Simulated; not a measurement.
# Na5Ir: what a guessed cell relaxes into, part 3 of 3

Where does this trial cell of Na5Ir go when cell and atoms are let free, and does the end survive a random kick?

DFT PBE, scalar-relativistic, plane waves, PAW.

**7. Kick test: the unmoved cell on a coarse mesh**

Contents of input.yaml:

```yaml
crystal:
  lattice:
    - [5.7346319061, 0.0, 0.0]
    - [-2.8673159531, -1.6554456374, -5.119408219]
    - [0.0, 9.9326738241, 0.0]
  atoms:
    - { symbol: Na, position: [0.0143570625, 0.028714125, 0.6714523542] }
    - { symbol: Na, position: [0.5143570625, 0.028714125, 0.1714523542] }
    - { symbol: Na, position: [0.4856429375, 0.971285875, 0.8285476458] }
    - { symbol: Na, position: [0.9856429375, 0.971285875, 0.3285476458] }
    - { symbol: Na, position: [0.4361947044, 0.5, 0.5638052956] }
    - { symbol: Na, position: [0.9361947044, 0.5, 0.0638052956] }
    - { symbol: Na, position: [0.4361947044, 0.5, 0.9361947044] }
    - { symbol: Na, position: [0.9361947044, 0.5, 0.4361947044] }
    - { symbol: Na, position: [0.8776105913, 0.5, 0.75] }
    - { symbol: Na, position: [0.3776105913, 0.5, 0.25] }
    - { symbol: Ir, position: [0.5, 0.0, 0.5] }
    - { symbol: Ir, position: [0.0, 1.0, 1.0] }
basis:
  ecutwfc: 420
kpoints:
  mp_grid: { grid: [4, 4, 4] }
hamiltonian:
  xc: pbe
scf:
  occupations: { method: gaussian, width: 0.2 }
  lower_state_search: "off"
output:
  forces: true
  stress: true
  eigenvalues: true
```

Started as:

```sh
dft run input.yaml --threads 1 --pin off --max-ram 2560MiB --backend cpu --events-out ev --progress --plain --runs-dir out
```

Log, shortened:

```text
Warning: RAYON_NUM_THREADS=1 ignored (pool sized by the plan → 1); use --threads N
[...]
Pseudopotentials: kind: paw
Pseudopotential: Na, paw, valence charge 9, recommended cutoff 420 eV (normal), Na.paw
Pseudopotential: Ir, paw, valence charge 17, recommended cutoff 420 eV (normal), Ir.paw
Functional definition: PBE
[...]
Crystal: 12 atoms, lattice volume = 291.603 Å³
[...]
  atom   5  Na     0.00105743     0.00062622    -0.00103546
  atom   6  Na     0.00105743     0.00062622    -0.00103546
  atom   7  Na     0.00105743    -0.00062622     0.00103546
  atom   8  Na     0.00105743    -0.00062622     0.00103546
[...]
--- Stress (GPa, compression-positive) ---
        0.005224       0.000000       0.000000
        0.000000      -0.013790       0.019398
        0.000000       0.019398       0.091523
  P = ⅓ Tr σ = 0.0277 GPa (0.277 kbar)
--- Band table (eV; the first three rows and the last of 24) ---
[...]
```

It took 55 s on 1 thread of Intel Xeon at 2.50GHz (Skylake/Cascade Lake), shared host; peak memory 0.7 GiB.

The cell holds 12 atoms, 2 times the relaxed one.

**8. Random kick, then relaxation**

Atoms are moved at random (σ = 0.1 Å a coordinate) and the cell is strained at random (σ = 1.5 % a component).

Contents of input.yaml:

```yaml
crystal:
  lattice:
    - [5.648397898, 0.0789598274, -0.1267068568]
    - [-2.7338792161, -1.6958984483, -5.1303790738]
    - [0.1367624329, 9.9259932847, 0.004047878]
  atoms:
    - { symbol: Na, position: [-0.0136239239, 0.0176225256, 0.6590640295] }
    - { symbol: Na, position: [0.5114943854, 0.0380385847, 0.1710878385] }
    - { symbol: Na, position: [0.4767266855, 0.9789740543, 0.8216191269] }
    - { symbol: Na, position: [0.9899217284, 0.9657551785, 0.339382168] }
    - { symbol: Na, position: [0.4390185302, 0.458416399, 0.5553769134] }
    - { symbol: Na, position: [0.9245004104, 0.5161047024, 0.085415598] }
    - { symbol: Na, position: [0.4566462044, 0.5251790013, 0.9400188249] }
    - { symbol: Na, position: [0.9347379744, 0.4938157603, 0.4361233368] }
    - { symbol: Na, position: [0.9108829898, 0.5386346794, 0.7475142472] }
    - { symbol: Na, position: [0.3732026197, 0.4901735004, 0.260664527] }
    - { symbol: Ir, position: [0.5242337049, 0.0065760579, 0.495148906] }
    - { symbol: Ir, position: [-0.0277413093, 0.970709556, 0.9885844838] }
basis:
  ecutwfc: 420
kpoints:
  mp_grid: { grid: [4, 4, 4] }
hamiltonian:
  xc: pbe
scf:
  occupations: { method: gaussian, width: 0.2 }
  lower_state_search: "off"
output:
  forces: true
  stress: true
  eigenvalues: true
relax:
  adjacent_minimum: "off"
  f_tol: 0.025
  max_steps: 60
  cell: { stress_tol: 0.25 }
```

Started as:

```sh
dft run input.yaml --threads 1 --pin off --max-ram 2560MiB --backend cpu --events-out ev --progress --plain --runs-dir out
```

Log:

```text
Warning: RAYON_NUM_THREADS=1 ignored (pool sized by the plan → 1); use --threads N
[... 9 set-up lines as earlier in the session ...]
Crystal: 12 atoms, lattice volume = 290.955 Å³
Basis set: ecut = 420 eV, 5697 PW (Γ), exchange–correlation on 80×90×144 points (8 copies of the dense FFT grid, shifted against one another)
Bands: 75, of which v1, the nominal top of the filled ones, is band 62 counted from 1 (61 counted from 0)
Symmetry: 1 space group operations
Space group: P1 (ITA 1), of the structure as read, at distance tolerance 6.6e-5 Å
k-points: 36 of 64 (time reversal used)
[... 8 set-up lines as earlier in the session ...]
SCF iter   1: F=—  HF=-38730.248997 eV  |F-HF|=—  |Δ(HF+E_count)|=         —  Δρ=3.75e-3  dr2=7.82e-2  ethr=1.77e-3  ⟨swp⟩=6.6  Hψ=9161  notcnv=0
preconditioner: auto → Kerker (q_TF=auto, 2.367 Å⁻¹)  [metal: Δε(μ)=0.019 eV  Ē_g=3.922 eV  σ=0.200 eV  W_gap=0.05  n_scr=64 (ndim 8)  ℏωp=11.5 eV  f_vac=0.000  D(μ)=3.77/eV (n_scr^D=20)]
SCF iter   2: F=—  HF=-38730.246001 eV  |F-HF|=—  |Δ(HF+E_count)|=   3.00e-3  Δρ=1.64e-3  dr2=1.82e-2  ethr=6.31e-5  ⟨swp⟩=1.8  Hψ=3276  notcnv=0
SCF iter   3: F=—  HF=-38730.244463 eV  |F-HF|=—  |Δ(HF+E_count)|=   1.54e-3  Δρ=3.10e-4  dr2=1.43e-3  ethr=1.47e-5  ⟨swp⟩=2.0  Hψ=2865  notcnv=0
SCF iter   4: F=—  HF=-38730.244212 eV  |F-HF|=—  |Δ(HF+E_count)|=   2.51e-4  Δρ=1.32e-4  dr2=1.68e-4  ethr=1.15e-6  ⟨swp⟩=2.0  Hψ=2963  notcnv=0
SCF iter   5: F=—  HF=-38730.244162 eV  |F-HF|=—  |Δ(HF+E_count)|=   5.03e-5  Δρ=3.91e-5  dr2=1.06e-5  ethr=1.36e-7  ⟨swp⟩=2.0  Hψ=3044  notcnv=0
SCF iter   6: F=—  HF=-38730.244363 eV  |F-HF|=—  |Δ(HF+E_count)|=   2.02e-4  Δρ=1.87e-5  dr2=1.42e-6  ethr=8.56e-9  ⟨swp⟩=2.1  Hψ=4118  notcnv=0
SCF iter   7: F=—  HF=-38730.244363 eV  |F-HF|=—  |Δ(HF+E_count)|=   2.32e-7  Δρ=7.23e-6  dr2=1.53e-7  ethr=1.15e-9  ⟨swp⟩=2.0  Hψ=4687  notcnv=0
SCF iter   8: F=-38730.244363 eV  HF=-38730.244363 eV  |F-HF|=8.15e-10  |Δ(HF+E_count)|=   4.09e-8  Δρ=1.90e-6  dr2=1.40e-8  ethr=8.06e-11  ⟨swp⟩=9.3  Hψ=10659  notcnv=0
SCF 1 converged in 8 iterations: F = -38730.244363 eV  dr2 = 1.40e-8
relax step   1: F+E_penalty+E_count = -38730.24436308 eV  Δ(F+E_penalty+E_count) = +0.000e0 eV  max|allowed force component| = 5.639e-1 eV/Å  Δτ_max = 0.0000 Å  P = +0.479 GPa  Ω = 290.955 Å³  (8 SCF iters, dr2 threshold 1.00e-7 eV, accepted)
Crystal: 12 atoms, lattice volume = 291.051 Å³
Basis set: ecut = 420 eV, 5699 PW (Γ), exchange–correlation on 80×90×144 points (8 copies of the dense FFT grid, shifted against one another)
[... 2 set-up lines as earlier in the session ...]
iter 1 solved again at ethr=4.49e-4 eV; its pass at ethr=3.10e-3 eV (dr2=5.57e-1 eV) is discarded
SCF iter   1: F=—  HF=-38730.598541 eV  |F-HF|=—  |Δ(HF+E_count)|=         —  Δρ=8.07e-3  dr2=5.84e-1  ethr=4.49e-4  ⟨swp⟩=1.0  Hψ=11910  notcnv=0
preconditioner: auto → Kerker (q_TF=auto, 2.367 Å⁻¹)  [metal: Δε(μ)=0.027 eV  Ē_g=3.886 eV  σ=0.200 eV  W_gap=0.08  n_scr=64 (ndim 8)  ℏωp=11.5 eV  f_vac=0.000  D(μ)=3.84/eV (n_scr^D=22)]
SCF iter   2: F=—  HF=-38730.540853 eV  |F-HF|=—  |Δ(HF+E_count)|=   5.77e-2  Δρ=4.31e-3  dr2=2.48e-1  ethr=4.49e-4  ⟨swp⟩=1.0  Hψ=2700  notcnv=0
SCF iter   3: F=—  HF=-38730.507472 eV  |F-HF|=—  |Δ(HF+E_count)|=   3.34e-2  Δρ=8.75e-4  dr2=2.64e-2  ethr=2.00e-4  ⟨swp⟩=1.0  Hψ=2702  notcnv=0
SCF iter   4: F=—  HF=-38730.503283 eV  |F-HF|=—  |Δ(HF+E_count)|=   4.19e-3  Δρ=4.19e-4  dr2=1.72e-3  ethr=2.13e-5  ⟨swp⟩=1.1  Hψ=2704  notcnv=0
SCF iter   5: F=—  HF=-38730.502948 eV  |F-HF|=—  |Δ(HF+E_count)|=   3.36e-4  Δρ=2.02e-4  dr2=2.13e-4  ethr=1.39e-6  ⟨swp⟩=2.0  Hψ=3940  notcnv=0
SCF iter   6: F=—  HF=-38730.503067 eV  |F-HF|=—  |Δ(HF+E_count)|=   1.19e-4  Δρ=6.12e-5  dr2=2.37e-5  ethr=1.72e-7  ⟨swp⟩=2.0  Hψ=4614  notcnv=0
SCF iter   7: F=—  HF=-38730.503062 eV  |F-HF|=—  |Δ(HF+E_count)|=   5.11e-6  Δρ=2.03e-5  dr2=2.27e-6  ethr=1.91e-8  ⟨swp⟩=2.0  Hψ=3200  notcnv=0
SCF iter   8: F=-38730.503061 eV  HF=-38730.503061 eV  |F-HF|=1.22e-7  |Δ(HF+E_count)|=   3.30e-7  Δρ=6.97e-6  dr2=3.02e-7  ethr=9.68e-10  ⟨swp⟩=7.8  Hψ=10030  notcnv=0
SCF 2 converged in 8 iterations: F = -38730.503061 eV  dr2 = 3.02e-7
relax step   2: F+E_penalty+E_count = -38730.50306119 eV  Δ(F+E_penalty+E_count) = -2.587e-1 eV  max|allowed force component| = 2.117e-1 eV/Å  Δτ_max = 0.1495 Å  P = +0.129 GPa  Ω = 291.051 Å³  energy of the carried Pulay correction = -4.826e-6 eV  (8 SCF iters, dr2 threshold 1.20e-6 eV, accepted)
Crystal: 12 atoms, lattice volume = 290.993 Å³
Basis set: ecut = 420 eV, 5683 PW (Γ), exchange–correlation on 80×90×144 points (8 copies of the dense FFT grid, shifted against one another)
iter 1 solved again at ethr=8.95e-5 eV; its pass at ethr=3.10e-3 eV (dr2=1.11e-1 eV) is discarded
SCF iter   1: F=—  HF=-38730.596994 eV  |F-HF|=—  |Δ(HF+E_count)|=         —  Δρ=5.64e-3  dr2=1.11e-1  ethr=8.95e-5  ⟨swp⟩=1.0  Hψ=12565  notcnv=0
preconditioner: auto → Kerker (q_TF=auto, 2.367 Å⁻¹)  [metal: Δε(μ)=0.049 eV  Ē_g=3.898 eV  σ=0.200 eV  W_gap=0.14  n_scr=62 (ndim 8)  ℏωp=11.5 eV  f_vac=0.000  D(μ)=3.74/eV (n_scr^D=22)]
SCF iter   2: F=—  HF=-38730.577441 eV  |F-HF|=—  |Δ(HF+E_count)|=   1.96e-2  Δρ=3.06e-3  dr2=4.19e-2  ethr=8.95e-5  ⟨swp⟩=1.0  Hψ=2700  notcnv=0
SCF iter   3: F=—  HF=-38730.567628 eV  |F-HF|=—  |Δ(HF+E_count)|=   9.81e-3  Δρ=4.33e-4  dr2=2.65e-3  ethr=3.38e-5  ⟨swp⟩=2.0  Hψ=3170  notcnv=0
SCF iter   4: F=—  HF=-38730.567294 eV  |F-HF|=—  |Δ(HF+E_count)|=   3.34e-4  Δρ=1.97e-4  dr2=3.64e-4  ethr=2.14e-6  ⟨swp⟩=2.3  Hψ=4320  notcnv=0
SCF iter   5: F=—  HF=-38730.567431 eV  |F-HF|=—  |Δ(HF+E_count)|=   1.36e-4  Δρ=7.75e-5  dr2=5.73e-5  ethr=2.93e-7  ⟨swp⟩=2.0  Hψ=3958  notcnv=0
SCF iter   6: F=—  HF=-38730.567420 eV  |F-HF|=—  |Δ(HF+E_count)|=   1.10e-5  Δρ=2.79e-5  dr2=6.06e-6  ethr=4.62e-8  ⟨swp⟩=2.2  Hψ=4409  notcnv=0
SCF iter   7: F=-38730.567418 eV  HF=-38730.567419 eV  |F-HF|=3.57e-7  |Δ(HF+E_count)|=   1.07e-6  Δρ=1.09e-5  dr2=7.65e-7  ethr=9.68e-10  ⟨swp⟩=7.2  Hψ=10221  notcnv=0
SCF 3 converged in 7 iterations: F = -38730.567418 eV  dr2 = 7.65e-7
relax step   3: F+E_penalty+E_count = -38730.56741815 eV  Δ(F+E_penalty+E_count) = -6.436e-2 eV  max|allowed force component| = 1.304e-2 eV/Å  Δτ_max = 0.1342 Å  P = +0.050 GPa  Ω = 290.993 Å³  energy of the carried Pulay correction = -1.920e-6 eV  (7 SCF iters, dr2 threshold 1.20e-6 eV, accepted)
[... 1 set-up line as earlier in the session ...]
iter 1 solved again at ethr=1.55e-7 eV; its pass at ethr=3.10e-3 eV (dr2=1.92e-4 eV) is discarded
SCF iter   1: F=—  HF=-38730.564273 eV  |F-HF|=—  |Δ(HF+E_count)|=         —  Δρ=2.87e-4  dr2=6.26e-6  ethr=1.55e-7  ⟨swp⟩=3.1  Hψ=15164  notcnv=0
preconditioner: auto → Kerker (q_TF=auto, 2.367 Å⁻¹)  [metal: Δε(μ)=0.053 eV  Ē_g=3.901 eV  σ=0.200 eV  W_gap=0.15  n_scr=62 (ndim 8)  ℏωp=11.5 eV  f_vac=0.000  D(μ)=3.73/eV (n_scr^D=22)]
SCF iter   2: F=—  HF=-38730.566578 eV  |F-HF|=—  |Δ(HF+E_count)|=   2.31e-3  Δρ=1.46e-4  dr2=1.94e-6  ethr=5.05e-9  ⟨swp⟩=2.0  Hψ=4305  notcnv=0
SCF iter   3: F=—  HF=-38730.567280 eV  |F-HF|=—  |Δ(HF+E_count)|=   7.02e-4  Δρ=7.53e-6  dr2=2.54e-7  ethr=1.56e-9  ⟨swp⟩=2.0  Hψ=4906  notcnv=0
SCF iter   4: F=—  HF=-38730.567281 eV  |F-HF|=—  |Δ(HF+E_count)|=   8.19e-7  Δρ=3.27e-6  dr2=9.91e-8  ethr=2.05e-10  ⟨swp⟩=1.8  Hψ=2740  notcnv=0
SCF iter   5: F=—  HF=-38730.567281 eV  |F-HF|=—  |Δ(HF+E_count)|=   1.02e-8  Δρ=1.05e-6  dr2=7.74e-9  ethr=7.99e-11  ⟨swp⟩=2.0  Hψ=3207  notcnv=0
SCF iter   6: F=-38730.567281 eV  HF=-38730.567281 eV  |F-HF|=1.06e-9  |Δ(HF+E_count)|=  7.13e-10  Δρ=4.60e-7  dr2=1.22e-9  ethr=2.42e-12  ⟨swp⟩=5.2  Hψ=8587  notcnv=0
SCF 4 converged in 6 iterations: F = -38730.567281 eV  dr2 = 1.22e-9
relax step   4: F+E_penalty+E_count = -38730.56728086 eV  Δ(F+E_penalty+E_count) = +1.373e-4 eV  max|allowed force component| = 1.308e-2 eV/Å  Δτ_max = 0.0000 Å  P = +0.051 GPa  Ω = 290.993 Å³  stress off target by 1.36e-1 GPa  SCF on the basis re-selected at this cell (its energy is not comparable with the rows above)  (6 SCF iters)
basis re-selected at this cell: Δ(F+E_penalty+E_count) = +1.373e-4 eV, ΔP = +0.001 GPa vs the last step (what re-selecting the basis moved, of the pressure what is left beyond the Pulay correction that the steps carried, after the strain that the cell walked since its last selection, with what the two solves' SCF thresholds leave and, on support functions, any second-order correction that the steps lacked; it is no measure of the basis error at this ecutwfc). This SCF's stress stands 1.36e-1 GPa from its target on what of the cell is left free (relax.cell.stress_tol is 2.50e-1 GPa) and its largest allowed force component is 1.31e-2 eV/Å (relax.f_tol is 2.50e-2 eV/Å): within both
SCF converged after 6 iterations
Free energy (F): -38730.567281 eV
Harris-Foulkes:  -38730.567281 eV  (|F-HF|=1.06e-9)
Internal energy: -38730.492722 eV  (E = F + TS)
E sigma→0 (E₀):  -38730.530001 eV
Entropy (-TS):   -0.074559 eV (-6.213 meV/atom)
Fermi energy:    4.915844 eV
--- Per-component energies (eV) ---
  E_band       = -2850.698575
  E_kinetic    = 2454.235252
  E_local      = -17302.254741  (includes V_loc(G=0)·N_el)
  E_nonlocal   = 1305.250202
  E_hartree    = 6324.733167
  E_xc         = -920.169282
  E_vxc        = -1093.259820  (∫ρ·V_xc dr)
  E_paw        = -21079.654923  (= ΣΔE_a)
  E_vpaw       = -864.138552  (= ΣTr[D̂ρ^β])
  E_aug_tail   = -0.000191  (compensation charges beyond the density's cutoff)
  E_ewald      = -9512.632205
  E_smearing   = -0.074559  (= −TS)
  E_closure    = -0.000000  (closes the sum)
  Σ components = -38730.567281   (vs F -38730.567281, Δ=0.00e0)
--- Forces (eV/Å), atoms counted from 1 ---
  atom   1  Na     0.01276996     0.00793155    -0.00236299
  atom   2  Na    -0.00183693     0.00525748     0.00243764
  atom   3  Na     0.00270908     0.00611612     0.00233124
  atom   4  Na     0.00140071    -0.00862670    -0.00022718
  atom   5  Na    -0.00567503     0.00105470    -0.01271262
  atom   6  Na     0.00257852    -0.00402543     0.00364193
  atom   7  Na    -0.00006628     0.00002447     0.00802292
  atom   8  Na     0.00135258    -0.00368401    -0.00094992
  atom   9  Na    -0.00742245     0.00106016     0.01307763
  atom  10  Na    -0.00257715    -0.00596856    -0.00539230
  atom  11  Ir    -0.00794584    -0.00182522    -0.00170286
  atom  12  Ir     0.00471366     0.00268545    -0.00616123
  max |Σ_I F_I| component: 2.27e-6 eV/Å
--- Stress (GPa, compression-positive) ---
        0.100793      -0.035597       0.050209
       -0.035597       0.043406      -0.006218
        0.050209      -0.006218       0.008916
  P = ⅓ Tr σ = 0.0510 GPa (0.510 kbar)
--- Band table (eV; the first three rows and the last of 36) ---
  k-point 0: bands = ["-85.1412", "-85.1392", "-47.5382", "-47.5364", "-47.5220", "-47.5181", "-47.5153", "-47.5054", "-47.3312", "-47.3256", "-47.3205", "-47.3138", "-42.0691", "-42.0671", "-42.0498", "-42.0475", "-42.0460", "-42.0449", "-19.5561", "-19.5537", "-19.5163", "-19.5113", "-19.5076", "-19.4898", "-19.4796", "-19.4766", "-19.4582", "-19.4516", "-19.4487", "-19.4444", "-19.4253", "-19.4057", "-19.3882", "-19.3783", "-19.3747", "-19.3641", "-19.3003", "-19.2953", "-19.2895", "-19.2837", "-19.2455", "-19.2419", "-19.2371", "-19.2311", "-19.2116", "-19.2054", "-19.1992", "-19.1942", "0.6934", "1.9772", "3.0512", "4.0068", "4.0249", "4.1024", "4.1532", "4.1538", "4.1560", "4.2666", "4.2710", "4.3210", "4.4215", "6.3098", "6.4676", "6.5002", "6.7788", "6.8334", "6.8767", "7.4702", "7.4856", "7.6718", "8.4585", "8.6157", "8.7935", "8.8940", "8.9373"]
  k-point 1: bands = ["-85.1412", "-85.1392", "-47.5381", "-47.5365", "-47.5220", "-47.5181", "-47.5152", "-47.5055", "-47.3312", "-47.3256", "-47.3205", "-47.3138", "-42.0691", "-42.0671", "-42.0498", "-42.0475", "-42.0460", "-42.0449", "-19.5562", "-19.5539", "-19.5200", "-19.5131", "-19.5055", "-19.4873", "-19.4792", "-19.4728", "-19.4572", "-19.4529", "-19.4493", "-19.4461", "-19.4233", "-19.4099", "-19.3858", "-19.3778", "-19.3744", "-19.3657", "-19.3004", "-19.2949", "-19.2896", "-19.2839", "-19.2454", "-19.2414", "-19.2372", "-19.2322", "-19.2101", "-19.2054", "-19.2002", "-19.1943", "0.8030", "1.6086", "3.5088", "4.0197", "4.0445", "4.1156", "4.1207", "4.1715", "4.2207", "4.2522", "4.2611", "4.3346", "4.3827", "5.7866", "6.4728", "6.5780", "6.8249", "6.9576", "7.0545", "7.2103", "7.4344", "7.6923", "8.1973", "8.5103", "8.6377", "8.9693", "9.2895"]
  k-point 2: bands = ["-85.1412", "-85.1392", "-47.5380", "-47.5365", "-47.5220", "-47.5181", "-47.5152", "-47.5055", "-47.3312", "-47.3256", "-47.3205", "-47.3138", "-42.0691", "-42.0671", "-42.0498", "-42.0475", "-42.0460", "-42.0449", "-19.5561", "-19.5542", "-19.5226", "-19.5159", "-19.4980", "-19.4941", "-19.4735", "-19.4687", "-19.4575", "-19.4538", "-19.4509", "-19.4475", "-19.4183", "-19.4167", "-19.3836", "-19.3779", "-19.3732", "-19.3680", "-19.3004", "-19.2945", "-19.2896", "-19.2842", "-19.2454", "-19.2407", "-19.2374", "-19.2332", "-19.2082", "-19.2053", "-19.2016", "-19.1943", "1.1202", "1.1253", "3.9458", "3.9473", "4.0680", "4.0723", "4.1596", "4.1624", "4.2324", "4.2356", "4.2997", "4.3028", "4.8838", "4.8871", "6.4868", "6.5033", "6.9714", "6.9791", "7.1996", "7.2035", "7.5119", "7.5155", "8.1936", "8.2022", "8.7353", "8.7417", "9.2362"]
  k-point 35: bands = ["-85.1412", "-85.1392", "-47.5373", "-47.5356", "-47.5226", "-47.5182", "-47.5159", "-47.5055", "-47.3307", "-47.3261", "-47.3201", "-47.3143", "-42.0691", "-42.0671", "-42.0498", "-42.0475", "-42.0460", "-42.0449", "-19.5544", "-19.5434", "-19.5225", "-19.5135", "-19.4907", "-19.4828", "-19.4788", "-19.4742", "-19.4715", "-19.4598", "-19.4479", "-19.4433", "-19.4060", "-19.3981", "-19.3955", "-19.3878", "-19.3774", "-19.3666", "-19.3031", "-19.3001", "-19.2937", "-19.2880", "-19.2487", "-19.2416", "-19.2306", "-19.2294", "-19.2143", "-19.2116", "-19.1983", "-19.1948", "1.9709", "2.3754", "3.0412", "3.5198", "3.7109", "3.8748", "4.0236", "4.1064", "4.1580", "4.3187", "4.3254", "4.3539", "4.4196", "4.4313", "5.3336", "5.6950", "5.8135", "6.4893", "6.7940", "6.8499", "6.8929", "6.9984", "8.4756", "8.6359", "9.8634", "10.4615", "10.8372"]
--- Relaxed structure (3 steps of the walk, 3 accepted, 1 SCFs on fresh bases) ---
  F+E_penalty+E_count = -38730.56728086 eV   max|allowed force component| = 1.308e-2 eV/Å   (the final SCF, on the basis selected at the relaxed cell)
  cell:  # Å, volume = 290.9934 Å³
    - [5.721958279259416, 0.009818140473168079, -0.014890196012141532]
    - [-2.8508460150936545, -1.6620824124314886, -5.134286823852744]
    - [0.01779227489050434, 9.895724608962661, 0.015145962344772446]
  atoms:
    - { symbol: Na, position: [0.0085881345701255, 0.02722788863649961, 0.6716172850521284] }
    - { symbol: Na, position: [0.5148706381379257, 0.02770719383709059, 0.1715509718797987] }
    - { symbol: Na, position: [0.48467089729418034, 0.9747692251992035, 0.8269287512068277] }
    - { symbol: Na, position: [0.9842522475993021, 0.9706012399281562, 0.3290617967403432] }
    - { symbol: Na, position: [0.43549442723081044, 0.49448533372018394, 0.5638567218434025] }
    - { symbol: Na, position: [0.9352632546763839, 0.500243086340184, 0.06466013562677325] }
    - { symbol: Na, position: [0.4365936062548068, 0.5028985722676854, 0.9348734322812866] }
    - { symbol: Na, position: [0.9375258074863647, 0.4998738034798514, 0.43608203866747114] }
    - { symbol: Na, position: [0.8831486401511229, 0.504567882404266, 0.7508774379240396] }
    - { symbol: Na, position: [0.3784056544301032, 0.49834105989580113, 0.2496899158945715] }
    - { symbol: Ir, position: [0.5015091834953389, -0.001516233264800841, 0.5006847490240472] }
    - { symbol: Ir, position: [-0.0003224914264642331, 1.0008009473558794, 1.0001167638593123] }
```

Wall time 6.9 min (1 thread of Intel Xeon at 2.50GHz (Skylake/Cascade Lake), shared host); peak memory 0.86 GiB.

Relaxation path:

```
step  E - E(step 1) (eV/cell)  largest force component (eV/Å)  pressure (GPa)  volume (Å³)
   1                   0.0000                          0.5639            0.48       290.96
   2                  -0.2587                          0.2117            0.13       291.05
   3                  -0.3231                          0.0130            0.05       290.99
   4                  -0.3229                          0.0131            0.05       290.99
```

Step 1 is the start. Step 4 repeats the geometry before it on a plane-wave basis chosen anew for that cell, so its energy need not be comparable with the rows above.

|  | before | after | change |
| --- | --- | --- | --- |
| a (Å) | 5.650 | 5.722 | +1.3 % |
| b (Å) | 6.056 | 6.103 | +0.8 % |
| c (Å) | 9.927 | 9.896 | -0.3 % |
| α (°) | 106.65 | 105.93 | -0.7 % |
| β (°) | 88.41 | 89.80 | +1.6 % |
| γ (°) | 115.86 | 117.73 | +1.6 % |
| volume (Å³/atom) | 24.25 | 24.25 | 0.0 % |
| shortest distance (Å) | 2.876 | 3.118 | +8.4 % |
| space group (0.01 Å) | P1 | P1 | same |

Against the unmoved cell on the same mesh the energy changed by +0.1 meV/atom and the volume by -0.2 %. At a tolerance of 0.1 Å, which suits this loose relaxation, its space group is R32.

**9. Summary of results**

The summary covers parts 1 to 3. Changes of volume or cell count from the first structure of part 1.

| quantity | value |
| --- | --- |
| symmetry at the end (tolerance 0.05 Å) | space group R32 (No. 155) |
| conventional cell | a = 5.735 Å, b = 5.735 Å, c = 15.358 Å, α = 90.00°, β = 90.00°, γ = 120.00° |
| volume | 24.30 Å³/atom |
| energy over the elements | +0.35 eV/atom |
| gap on the mesh | none (metal) |

**Reading.** The space group R32 (No. 155) is kept, and the volume per atom grows by 50.1 % from the first guess. The formation energy is positive, so the separate elements lie lower. It survived the kick, though modes of other wave vectors, which need another repeat, weren't probed. Spin-orbit coupling is left out for Ir. Other magnetic orders were not searched.
